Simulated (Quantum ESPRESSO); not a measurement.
Runs of Quantum ESPRESSO 7.5 on TiSe. The structure is hexagonal, space group P6_3/mmc (No. 194). The conventional cell has a = 3.559 Å, b = 3.559 Å, c = 6.220 Å, α = 90.00°, β = 90.00°, γ = 120.00°. Se (site symmetry -6m2) is surrounded by 6 Ti at 2.58 Å. Around Ti (site symmetry -3m) lie 6 Se at 2.58 Å. 

```tsv
task	level	potentials or basis	cell	k mesh	cutoff (eV)	SCF threshold	form of the LDA correlation	symmetry	gap on the mesh (eV)	pressure (GPa)	V0 of scaled cells (Å³/atom)	B0 (GPa)
equation of state	PBEsol	GBRV 1.5 PBEsol	as given	9 × 9 × 5	612	8e-10 Ry	-	-	-	-	16.97	124
band structure	PBEsol	GBRV 1.5 PBEsol	as given	9 × 9 × 5	612	8e-10 Ry	-	-	none	-0.7	-	-
single point	PBEsol	GBRV 1.5 PBEsol	as given	9 × 9 × 5	612	8e-10 Ry	-	-	none	-0.7	-	-
equation of state	LDA	GBRV 1.5 LDA	as given	9 × 9 × 5	612	8e-10 Ry	PZ81	-	-	-	16.53	(a)
single point	PBEsol	GBRV 1.5 PBEsol	atoms moved at random, drawn with an rms of 0.05 Å	9 × 9 × 5	612	8e-10 Ry	-	-	none	-0.5	-	-
band structure	LDA	GBRV 1.5 LDA	as given	9 × 9 × 5	612	8e-10 Ry	PZ81	-	none	(b)	-	-
band structure	r2SCAN	SG15 PBE 1.2	as given	7 × 7 × 4	952	1e-08 Ry	-	off	none	3.7	-	-
```

Alike in all rows: no spin polarisation; smearing fermi-dirac 0.05 eV.

Problem. Estimate the missing entries.

Solution. (a) 133; (b) -3.9.

Caveats: the cell was scaled at fixed shape and fractional positions, which overstates the stiffness of a crystal with free parameters, most of all of layers and chains (some runs); the potentials were made for another functional, which shifts forces and pressure (some runs).

A k mesh can miss the band edges, and the runs leave out spin-orbit coupling on Se.

A gap of «none» marks a metal or a gap under the smearing width.

Wall time of the runs with 4 atoms in the input: PBEsol single point (2 runs), 31 s to 2.1 min each; PBEsol band structure, 87 s; LDA band structure, 89 s; LDA equation of state, 3.1 min; PBEsol equation of state, 3.2 min; r2SCAN band structure, 6.8 min. They ran on 2 MPI ranks of Arm Neoverse V2. The times give a sense of scale, and aren't a controlled comparison. The hosts were shared with other jobs.
